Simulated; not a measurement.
Run this with the program, Python API and show what comes out.

`ip_ch4bo2sb.py`:
```python
"""Removing and adding an electron on CH4BO2Sb at fixed geometry."""

import dft as az


def energy(molecule, charge=0, unpaired=0):
    calc = molecule.calculation().basis(gaussian="def2-SVPD").functional("pbe")
    if charge:
        calc = calc.charge(charge)
    if unpaired:
        calc = calc.spin("collinear", total=unpaired)
    report = calc.run().report
    if report["published_state_doubts"]:
        print("  doubts:", report["published_state_doubts"])
    return report["free_energy_ev"]

geometry_ang = [
    ("B", (0.6182, 1.375, 0.9503)),
    ("C", (0.118, -0.0788, 0.9403)),
    ("O", (0.5754, -0.8559, 1.7274)),
    ("Sb", (-1.2873, -0.742, -0.4475)),
    ("O", (-0.1233, -0.4356, -2.0318)),
    ("H", (1.3847, 1.8144, 1.7041)),
    ("H", (0.1236, 2.1802, 0.1698)),
    ("H", (-0.7786, -2.4037, -0.306)),
    ("H", (-0.5421, -0.8999, -2.7235)),
]
ch4bo2sb = az.Crystal.molecule()
for symbol, xyz in geometry_ang:
    ch4bo2sb = ch4bo2sb.atom(symbol, xyz)

# total-energy differences at one geometry
parent = energy(ch4bo2sb, 0, 0)
cation = energy(ch4bo2sb, 1, 1)
print(f"E(N)   = {parent:.5f} eV")
print(f"E(N-1) = {cation:.5f} eV  (1 unpaired)")
print(f"vertical ionisation energy {cation - parent:.3f} eV")
anion = energy(ch4bo2sb, -1, 1)
print(f"E(N+1) = {anion:.5f} eV  (1 unpaired)")
print(f"vertical electron affinity {parent - anion:.3f} eV" + ("" if anion < parent else " (unbound in this basis)"))
print(f"fundamental gap IP - EA = {cation + anion - 2 * parent:.3f} eV")
```

```console
$ python ip_ch4bo2sb.py
E(N)   = -12396.67902 eV
E(N-1) = -12388.46422 eV  (1 unpaired)
vertical ionisation energy 8.215 eV
E(N+1) = -12398.69912 eV  (1 unpaired)
vertical electron affinity 2.020 eV
fundamental gap IP - EA = 6.195 eV
```

At this unrelaxed geometry removing an electron costs 8.21 eV and adding one releases 2.02 eV.

Notes:
- The settings weren't tested for convergence.
- The geometry is a force-field or estimated start, not a minimum of this method, and the basis set is short of its limit. All parts are taken at fixed geometry, without zero-point energy. At an unrelaxed start these energies can be a whole eV from those at the minimum, and a small affinity can change sign.
- def2 sets replace the cores of elements past krypton by effective core potentials.
- It ran for 39 s on 1 thread of Arm Neoverse V1, with other jobs on the host, peak memory 0.35 GiB.

(Lines on the test bed's own set-up are left out of the output.)
